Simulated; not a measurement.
# YAu: the cost of one run

Method: DFT PBE, scalar-relativistic, plane waves, PAW.

2 further runs of the same task are left out: 1 that didn't finish, 1 set aside as unsound or not needed.

## (1) The structure to begin with

It takes space group Pm-3m (No. 221, cubic). The conventional cell has a = 3.559 Å, b = 3.559 Å, c = 3.559 Å, α = 90.00°, β = 90.00°, γ = 90.00°. Y (site symmetry m-3m) has 8 Au at 3.08 Å as nearest neighbours. Au (site symmetry m-3m) has 8 Y at 3.08 Å as nearest neighbours.

Structure file:

```xyz
2
Lattice="3.5590 0.0000 0.0000 0.0000 3.5590 0.0000 0.0000 0.0000 3.5590" Properties=species:S:1:pos:R:3 pbc="T T T"
Y     1.7795    1.7795    1.7795
Au    0.0000    0.0000    0.0000
```

The structure comes from the Crystallography Open Database.

## (2) Random moves and strain, cell strained

What differs from the listed cell: strain xx, yy, zz, yz, xz, xy = -4.4, -3.7, -1.1, +1.1, -0.7, +0.3 %; atoms moved by 0.10 Å root mean square, at most 0.10 Å.

input.yaml

```yaml
crystal:
  lattice:
    - [3.40254636, 0.01124644, -0.02434356]
    - [0.01124644, 3.42600017, 0.03786776]
    - [-0.02434356, 0.03786776, 3.52106106]
  atoms:
    - { symbol: "Y", position: [0.5042427648, 0.5217645406, 0.4827423434] }
    - { symbol: Au, position: [-0.0042427648, -0.0217645406, 0.0172576566] }
basis:
  ecutwfc: 420
kpoints:
  mp_grid: { grid: [12, 12, 10] }
hamiltonian:
  xc: pbe
scf:
  occupations: { method: gaussian, width: 0.1 }
output:
  forces: true
  stress: true
  eigenvalues: true
  populations: true
```

The run is started by

```
$ dft run input.yaml --threads 1 --pin off --max-ram 1331MiB --backend cpu --events-out ev --progress --plain --runs-dir out
```

**Question.** How long does this run take on 1 thread of an x86-64 CPU, shared host, and how much memory does it need?

About 1.8 min, with a peak of 0.79 GiB.
